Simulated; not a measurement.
# ThRh2Ge2 (ThCr2Si2 type): Hubbard U from linear response, part 3 of 4

What U does linear response give for ThRh2Ge2 (ThCr2Si2 type), and how much does it depend on the protocol?

DFT with U by linear response, scalar-relativistic, plane waves, PAW. The steps go on from the part before.

**4. LDA, one shot, started from U = 0, 2×2×2 q-mesh, all-electron orthogonalised atomic projectors**

Input file input.yaml:

```yaml
crystal:
  lattice:
    - [-2.0798562891, 2.0798562891, 5.1921294707]
    - [2.0798562891, -2.0798562891, 5.1921294707]
    - [2.0798562891, 2.0798562891, -5.1921294707]
  atoms:
    - { symbol: Th, position: [0.0, 0.0, 0.0] }
    - { symbol: Rh, position: [0.75, 0.25, 0.5] }
    - { symbol: Rh, position: [0.25, 0.75, 0.5] }
    - { symbol: Ge, position: [0.3791220214, 0.3791220214, 0.0] }
    - { symbol: Ge, position: [0.6208779786, 0.6208779786, 0.0] }
basis:
  ecutwfc: 420
  ecutrho_ratio: 4
kpoints:
  mp_grid: { grid: [8, 8, 8] }
hamiltonian:
  xc: lda
  hubbard:
    sites: [{ species: Th, l: f, u_eff: linear-response }]
    lr: { qmesh: [2, 2, 2] }
scf:
  occupations: { method: gaussian, width: 0.05 }
output:
  forces: true
  stress: true
  eigenvalues: true
  populations: true
  hubbard: { sites: [{ species: Th, l: f }] }
  dos: { projected: true, de: 0.02 }
  write_density: true
  write_potential: true
  elf: true
  volumetric_format: npy
```

Launch:

```console
$ dft run input.yaml --threads 8 --pin off --max-ram 12288MiB --backend cpu --events-out ev --progress --plain --runs-dir out
```

What it wrote:

```text
Warning: output.stress: scf.convergence.dr2_threshold = 1e-7 eV (the SCF's general default) is looser than the 5e-10 eV advised for a printed stress (1e-10 eV for each atom of the cell: 5). What an SCF threshold leaves in a stress goes as its square root, and in the free energy as the threshold itself, and one threshold admits the most on a small cell: of the crystals measured, under no hybrid functional and no lock of the moments, on runs that ended without the residual-converged pass, on stresses that held no estimate of that error, the worst erred by over 100 MPa in a component at 1e-7 eV an atom and by under 5 at 1e-10. Set scf.convergence.dr2_threshold to 5e-10 eV or tighter. The threshold is an SCF's pass mark: one that does not reach it within its budget of iterations ends unconverged, or closes short of it on a stop that the run arms, and scf.convergence.dr2_threshold's page says what that costs each kind of run
Warning: RAYON_NUM_THREADS=8 ignored (pool sized by the plan → 8); use --threads N
Th: projections on atomic orbitals take those of the free atom [Xe 4f14 5d10] 5f0 6s2 6p6 6d2 7s2, of charge +0.00 (hamiltonian.pseudopotentials.projection_atoms); the dataset's partial waves leave at most 9.8e-5 of an orbital's norm unspanned inside its sphere
Rh: projections on atomic orbitals take those of the free atom [Ar 3d10] 4s2 4p6 4d8 5s1, of charge +0.00 (hamiltonian.pseudopotentials.projection_atoms); the dataset's partial waves leave at most 8.9e-6 of an orbital's norm unspanned inside its sphere
Ge: projections on atomic orbitals take those of the free atom [Ar] 3d10 4s2 4p2, of charge +0.00 (hamiltonian.pseudopotentials.projection_atoms); the dataset's partial waves leave at most 1.2e-6 of an orbital's norm unspanned inside its sphere
Engine: dft, aarch64-unknown-linux-gnu
Pseudopotentials: kind: paw
Pseudopotential: Th, paw, valence charge 12, recommended cutoff 420 eV (normal), Th.paw
Pseudopotential: Rh, paw, valence charge 17, recommended cutoff 420 eV (normal), Rh.paw
Pseudopotential: Ge, paw, valence charge 14, recommended cutoff 420 eV (normal), Ge.paw
Functional definition: SPW92
  exchange = slater_x
  correlation = pw_c
davidson cushion auto → off  (block headroom 8 ≥ Hubbard manifold empty extent 7; pin scf.eigensolver.cushion to override)
LR-U cycle 1: input U_eff = [0.000] eV
Crystal: 5 atoms, lattice volume = 89.841 Å³
Basis set: ecut = 420 eV, 1701 PW (Γ)
Bands: 45, of which v1, the nominal top of the filled ones, is band 37 counted from 1 (36 counted from 0)
Symmetry: 16 space group operations
Space group: I4/mmm (ITA 139), of the structure as read, at distance tolerance 4.5e-5 Å
k-points: 59 of 512
Non-local potential: Th, projectors of the file, l = 0: 3, l = 1: 2, l = 2: 2, l = 3: 3
Non-local potential: Rh, projectors of the file, l = 0: 3, l = 1: 2, l = 2: 2, l = 3: 1
Non-local potential: Ge, projectors of the file, l = 0: 2, l = 1: 2, l = 2: 3, l = 3: 1
PAW form: soft (Blöchl's): semilocal exchange-correlation on the pseudo side does not see the compensation charge
PAW frozen core: Th, regenerated for the run's functional, and the local potential with it (the file was generated under x = pbe(κ = 0.804, μ = 0.2195149727645171), c = pbe(β = 0.06672455060314922))
PAW frozen core: Rh, regenerated for the run's functional, and the local potential with it (the file was generated under x = pbe(κ = 0.804, μ = 0.2195149727645171), c = pbe(β = 0.06672455060314922))
PAW frozen core: Ge, regenerated for the run's functional, and the local potential with it (the file was generated under x = pbe(κ = 0.804, μ = 0.2195149727645171), c = pbe(β = 0.06672455060314922))
PAW one-centre angular grid: Th, 590 points (default); XC on 64 Gauss nodes
PAW one-centre angular grid: Rh, 590 points (default); XC on 64 Gauss nodes
PAW one-centre angular grid: Ge, 590 points (default); XC on 64 Gauss nodes
Initial density: superposition of atomic densities (chi_scale 0.1, normalization cell, long waves kept (reshape's long-wave potential 0.00 eV rms))
Initial wavefunctions: pseudopotential atomic-orbital guess
Functional: x = slater, c = lda
SCF iter   1: F=—  HF=-33874.991235 eV  |F-HF|=—  |Δ(HF+E_count)|=         —  Δρ=2.70e-1  dr2=1.55e2  ethr=1.00e-1  ⟨swp⟩=3.4  Hψ=6926  notcnv=0
preconditioner: auto → Kerker (q_TF=auto, 2.642 Å⁻¹)  [metal: Δε(μ)=0.030 eV  Ē_g=13.610 eV  σ=0.050 eV  W_gap=0.33  n_scr=32 (ndim 8)  ℏωp=29.3 eV  f_vac=0.000  D(μ)=2.68/eV (n_scr^D=14)]
SCF iter   2: F=—  HF=-33869.023535 eV  |F-HF|=—  |Δ(HF+E_count)|=    5.97e0  Δρ=1.35e-1  dr2=2.55e1  ethr=1.00e-1  ⟨swp⟩=5.3  Hψ=7716  notcnv=0
SCF iter   3: F=—  HF=-33866.073365 eV  |F-HF|=—  |Δ(HF+E_count)|=    2.95e0  Δρ=5.16e-2  dr2=3.78e0  ethr=3.44e-2  ⟨swp⟩=2.3  Hψ=5337  notcnv=0  defer=2
SCF iter   4: F=—  HF=-33865.724437 eV  |F-HF|=—  |Δ(HF+E_count)|=   3.49e-1  Δρ=2.12e-2  dr2=5.87e-1  ethr=5.11e-3  ⟨swp⟩=6.0  Hψ=7086  notcnv=0  defer=18
iter 5 solved again at ethr=1.85e-5 eV; its pass at ethr=7.93e-4 eV (dr2=1.37e-2 eV) is discarded
SCF iter   5: F=—  HF=-33865.569211 eV  |F-HF|=—  |Δ(HF+E_count)|=   1.55e-1  Δρ=4.31e-3  dr2=1.59e-2  ethr=1.85e-5  ⟨swp⟩=3.8  Hψ=13924  notcnv=0  defer=5
SCF iter   6: F=—  HF=-33865.570297 eV  |F-HF|=—  |Δ(HF+E_count)|=   1.09e-3  Δρ=2.50e-3  dr2=9.84e-3  ethr=1.85e-5  ⟨swp⟩=3.4  Hψ=6326  notcnv=0  defer=3
SCF iter   7: F=—  HF=-33865.566524 eV  |F-HF|=—  |Δ(HF+E_count)|=   3.77e-3  Δρ=1.18e-3  dr2=1.98e-3  ethr=1.33e-5  ⟨swp⟩=3.9  Hψ=6302  notcnv=0  defer=1
SCF iter   8: F=—  HF=-33865.566018 eV  |F-HF|=—  |Δ(HF+E_count)|=   5.06e-4  Δρ=3.22e-4  dr2=7.77e-5  ethr=2.67e-6  ⟨swp⟩=5.0  Hψ=7034  notcnv=0  defer=3
SCF iter   9: F=—  HF=-33865.565997 eV  |F-HF|=—  |Δ(HF+E_count)|=   2.07e-5  Δρ=1.15e-4  dr2=1.66e-5  ethr=1.05e-7  ⟨swp⟩=3.5  Hψ=5623  notcnv=0
[... 6 lines left out ...]
SCF 1 converged in 15 iterations: F = -33865.565995 eV  dr2 = 1.35e-12
LR-U reference ψ shed before the perturbed-orbit SCFs — 0.07 GiB of wavefunction and exchange-operator storage released
NSCF: frozen V_eff on 59 k-points
NSCF: frozen V_eff on 300 k-points
DFPT response loops at q = (0, -0.5, 0) (fractional): preconditioner auto → Kerker (q_TF=auto, 2.642 Å⁻¹) (partly filled bands, converged f_vac=0.000); β = 1.00, the filter's whole step (`scf.mixing.beta` (0.50) is not read by the response loops under this deck's `scf.mixing.preconditioner`; to damp them name `kerker` or `kerker_dos`, under which they read `scf.mixing.beta`, and type it under 1.00, their step now; both keys bind the ground state too); Broyden in place of MSR1
NSCF: frozen V_eff on 190 k-points
DFPT response loops at q = (0, 0, -0.5) (fractional): mixed as the last ones told, above
NSCF: frozen V_eff on 59 k-points
DFPT response loops at q = (0, 0, 0) (fractional): mixed as the last ones told, above
NSCF: frozen V_eff on 118 k-points
DFPT response loops at q = (-0.5, -0.5, -0.5) (fractional): mixed as the last ones told, above
LR-U cycle 1: largest |computed − input| of the U and V asked for = 2.1030 eV
LR-U result after 1 cycle(s), on the 2×2×2 q mesh at shift [0, 0, 0]:
  orbit [0]: n₀ = 0.5511, χ₀ = -0.2877 eV⁻¹, χ = -0.1792 eV⁻¹, U = 2.103 eV (written back: yes)
  q = [0.0000, 0.0000, 0.0000], weight 0.1250: sites [0] shifted on 59 pairs of k-points with 45 bands, 6 passes, the loops' stops and last bands leave some 8.0e-5 eV⁻¹ in χ
  q = [0.0000, 0.0000, -0.5000], weight 0.2500: sites [0] shifted on 95 pairs of k-points with 45 bands, 4 passes, the loops' stops and last bands leave some 1.0e-4 eV⁻¹ in χ
  q = [0.0000, -0.5000, 0.0000], weight 0.5000: sites [0] shifted on 150 pairs of k-points with 45 bands, 5 passes, the loops' stops and last bands leave some 1.2e-4 eV⁻¹ in χ
  q = [-0.5000, -0.5000, -0.5000], weight 0.1250: sites [0] shifted on 59 pairs of k-points with 45 bands, 4 passes, the loops' stops and last bands leave some 1.1e-4 eV⁻¹ in χ
SCF iter   1: F=—  HF=-33872.815104 eV  |F-HF|=—  |Δ(HF+E_count)|=         —  Δρ=2.04e-1  dr2=7.79e1  ethr=3.10e-3  ⟨swp⟩=5.3  Hψ=8507  notcnv=0
preconditioner: auto → Kerker (q_TF=auto, 2.642 Å⁻¹)  [metal: Δε(μ)=0.011 eV  Ē_g=14.209 eV  σ=0.050 eV  W_gap=0.12  n_scr=32 (ndim 8)  ℏωp=29.3 eV  f_vac=0.000  D(μ)=5.54/eV (n_scr^D=52)]
SCF iter   2: F=—  HF=-33865.784475 eV  |F-HF|=—  |Δ(HF+E_count)|=    7.03e0  Δρ=7.63e-2  dr2=6.38e0  ethr=3.10e-3  ⟨swp⟩=4.1  Hψ=6857  notcnv=0  defer=158
SCF iter   3: F=—  HF=-33865.153975 eV  |F-HF|=—  |Δ(HF+E_count)|=   6.31e-1  Δρ=2.61e-2  dr2=5.21e-1  ethr=3.10e-3  ⟨swp⟩=2.6  Hψ=5124  notcnv=0  defer=157
SCF iter   4: F=—  HF=-33865.099660 eV  |F-HF|=—  |Δ(HF+E_count)|=   5.43e-2  Δρ=6.29e-3  dr2=5.01e-2  ethr=7.04e-4  ⟨swp⟩=4.1  Hψ=5012  notcnv=0  defer=152
SCF iter   5: F=—  HF=-33865.088987 eV  |F-HF|=—  |Δ(HF+E_count)|=   1.07e-2  Δρ=4.15e-3  dr2=3.06e-2  ethr=6.77e-5  ⟨swp⟩=2.6  Hψ=4652  notcnv=0  defer=149
SCF iter   6: F=—  HF=-33865.087240 eV  |F-HF|=—  |Δ(HF+E_count)|=   1.75e-3  Δρ=1.79e-3  dr2=6.65e-3  ethr=4.13e-5  ⟨swp⟩=2.2  Hψ=4562  notcnv=0  defer=143
SCF iter   7: F=—  HF=-33865.085538 eV  |F-HF|=—  |Δ(HF+E_count)|=   1.70e-3  Δρ=7.41e-4  dr2=1.30e-3  ethr=8.99e-6  ⟨swp⟩=2.1  Hψ=4116  notcnv=0  defer=138
SCF iter   8: F=—  HF=-33865.085269 eV  |F-HF|=—  |Δ(HF+E_count)|=   2.69e-4  Δρ=1.36e-4  dr2=2.72e-5  ethr=1.76e-6  ⟨swp⟩=2.0  Hψ=3415  notcnv=0  defer=138
SCF iter   9: F=—  HF=-33865.085262 eV  |F-HF|=—  |Δ(HF+E_count)|=   7.47e-6  Δρ=3.12e-5  dr2=2.16e-6  ethr=3.67e-8  ⟨swp⟩=2.0  Hψ=3612  notcnv=0  defer=137
SCF iter  10: F=-33865.085261 eV  HF=-33865.085261 eV  |F-HF|=2.09e-8  |Δ(HF+E_count)|=   3.34e-7  Δρ=6.19e-6  dr2=3.60e-8  ethr=1.35e-10  ⟨swp⟩=13.8  Hψ=20910  notcnv=0
SCF 2 converged in 10 iterations: F = -33865.085261 eV  dr2 = 3.60e-8
SCF converged after 10 iterations
Free energy (F): -33865.085261 eV
Harris-Foulkes:  -33865.085261 eV  (|F-HF|=2.09e-8)
Internal energy: -33865.081345 eV  (E = F + TS)
E sigma→0 (E₀):  -33865.083303 eV
Entropy (-TS):   -0.003917 eV (-0.783 meV/atom)
Fermi energy:    17.106921 eV
--- Per-component energies (eV) ---
  E_band       = -399.238108
  E_kinetic    = 1603.626643
  E_local      = -9113.964778  (includes V_loc(G=0)·N_el)
  E_nonlocal   = 1725.585298
  E_hartree    = 3745.977265
  E_xc         = -982.710687
  E_vxc        = -871.689975  (∫ρ·V_xc dr)
  E_hubbard    = 0.412252  (on-site DFT+U / exact-exchange correction)
  E_vhub       = 0.399044  (the Hubbard potential's part of the band-sum identity)
  E_paw        = -22502.270813  (= ΣΔE_a)
  E_vpaw       = -1235.140946  (= ΣTr[D̂ρ^β])
  E_aug_tail   = 0.002187  (compensation charges beyond the density's cutoff)
  E_ewald      = -8347.041208
  E_core_change = 5.302496  (= ΣΔE_core)
  E_smearing   = -0.003917  (= −TS)
  E_closure    = 0.000000  (closes the sum)
  Σ components = -33865.085261   (vs F -33865.085261, Δ=0.00e0)
--- Forces (eV/Å), atoms counted from 1 ---
  atom   1  Th    -0.00000000    -0.00000000     0.00000000
  atom   2  Rh     0.00000000     0.00000000     0.00000000
  atom   3  Rh    -0.00000000     0.00000000     0.00000000
  atom   4  Ge     0.00000000    -0.00000000    -0.38821060
  atom   5  Ge     0.00000000    -0.00000000     0.38821060
  max |Σ_I F_I| component: 1.11e-16 eV/Å
--- Stress (GPa, compression-positive) ---
       -5.290976       0.000000       0.000000
        0.000000      -5.290976       0.000000
       -0.000000       0.000000      -4.976043
  P = ⅓ Tr σ = -5.1860 GPa (-51.860 kbar)
--- Band table (eV; the first three rows and the last of 59) ---
  k-point 0: bands = ["-61.3323", "-61.3072", "-29.4065", "-29.4065", "-29.2887", "-29.2595", "-29.2595", "-29.2554", "-23.0563", "-7.5591", "-7.4942", "-7.4942", "-7.4210", "-7.4174", "-7.4161", "-7.4131", "-7.4131", "-7.4012", "-7.3635", "-0.8499", "-0.7133", "-0.7133", "5.6157", "8.6926", "10.7646", "12.7265", "12.7265", "12.8134", "14.2313", "14.6553", "14.6553", "14.8651", "15.1208", "15.7384", "15.7384", "15.7462", "15.9732", "16.9784", "18.0923", "18.0923", "19.6223", "19.6768", "19.7177", "19.8598", "20.1562"]
  k-point 1: bands = ["-61.3305", "-61.3092", "-29.4093", "-29.3831", "-29.2861", "-29.2841", "-29.2580", "-29.2571", "-23.0528", "-7.5590", "-7.4949", "-7.4944", "-7.4208", "-7.4183", "-7.4159", "-7.4136", "-7.4135", "-7.4019", "-7.3627", "-0.8373", "-0.8010", "-0.7624", "5.9581", "8.7044", "11.0799", "12.1975", "12.9112", "13.0598", "13.7834", "13.9688", "14.9384", "14.9883", "15.0670", "15.3772", "15.6507", "15.9217", "16.0644", "17.1663", "17.2474", "18.4636", "19.7305", "19.7307", "19.7925", "19.9241", "20.0780"]
  k-point 2: bands = ["-61.3259", "-61.3138", "-29.4159", "-29.3430", "-29.3264", "-29.2800", "-29.2632", "-29.2525", "-23.0444", "-7.5586", "-7.4967", "-7.4964", "-7.4202", "-7.4183", "-7.4175", "-7.4148", "-7.4125", "-7.4040", "-7.3610", "-0.9559", "-0.8782", "-0.8061", "6.5954", "8.7539", "11.2257", "12.1905", "12.7731", "13.4064", "13.4780", "13.6064", "14.5663", "14.6550", "14.9291", "15.1702", "15.2201", "16.2456", "16.3638", "16.8685", "17.4987", "19.1473", "19.7255", "19.7842", "19.8908", "19.9019", "19.9082"]
  k-point 58: bands = ["-61.3323", "-61.3083", "-29.4062", "-29.4062", "-29.2895", "-29.2596", "-29.2596", "-29.2546", "-23.0542", "-7.5591", "-7.4937", "-7.4937", "-7.4272", "-7.4138", "-7.4138", "-7.4125", "-7.4101", "-7.4062", "-7.3628", "-0.9395", "-0.7056", "-0.7056", "6.4001", "7.6574", "11.3485", "12.4262", "12.4262", "12.8337", "13.3096", "13.7901", "14.2479", "14.2479", "15.9701", "16.5840", "16.6392", "16.6392", "16.9783", "17.8929", "19.0788", "19.0889", "19.4016", "19.4577", "19.4577", "19.8537", "20.3238"]
Occupation matrices written to <dir>
--- Löwdin populations: 5 sites ---
  site symbol       q [e]
     0     Th     11.7839
     1     Rh     16.8038
     2     Rh     16.8038
     3     Ge     14.1705
     4     Ge     14.1705
  spilling = 0.003612 (of n_electrons = 74.000000)
--- Occupation matrices: 1 shell (run DFT+U table (all-electron-ortho-atomic); ε = 1.25e-3) ---
  Th0 f_5F: site group D4h (4/mmm)
  Th0 f_5F -      Tr n = 0.2023  λ = 0.021 0.021 0.024 0.024 0.035 0.035 0.042  [2× x(x2-3y2) 0.42 Eu(1.00) | 2× z3 0.50 A2u(0.50) | 2× xz2 0.42 Eu(1.00) | z(x2-y2) 1.00 B2u(1.00)]
  Tr n, λ and their labels are of the run-group-symmetrised matrices; stabiliser: 32 of 32 elements of G0×{1,Θ} (closed), max defect 9.9e-17 at τ = 2.7e-4
```

It took 65 s on 8 threads of Arm Neoverse V1, shared host; peak memory 1.6 GiB.

In short: volume 17.968 Å³/atom, pressure -5.19 GPa, metallic.

U = χ0⁻¹ − χ⁻¹ is taken from the full response matrices; their on-site elements and the result:

```
shell on atoms  occupation in the state that responds  χ0 (1/eV)  χ (1/eV)  U (eV)
          Th 1                                   0.55     -0.288    -0.179    2.10
```

Counts of states by energy window, in eV from the Fermi level:

| from | to | total | Rh 4d | Ge 4p | Th 6d | Th 5f |
| --- | --- | --- | --- | --- | --- | --- |
| -7 | -6 | 0.03 | 0.01 | 0.01 | 0.00 | 0.00 |
| -6 | -5 | 2.14 | 0.73 | 0.83 | 0.17 | 0.01 |
| -5 | -4 | 3.89 | 2.11 | 1.17 | 0.30 | 0.03 |
| -4 | -3 | 6.83 | 4.51 | 1.33 | 0.56 | 0.07 |
| -3 | -2 | 5.89 | 4.56 | 0.63 | 0.35 | 0.07 |
| -2 | -1 | 4.48 | 3.15 | 0.53 | 0.45 | 0.07 |
| -1 | 0 | 2.59 | 1.03 | 0.51 | 0.69 | 0.12 |
| 0 | 1 | 3.17 | 1.47 | 0.57 | 0.68 | 0.26 |
| 1 | 2 | 2.73 | 0.44 | 0.37 | 0.75 | 0.90 |

The projection uses the shells of the potentials' files: it has no valence p orbitals on Rh, so such weight is missing from the shares.

(Continued in part 4 of 4.)
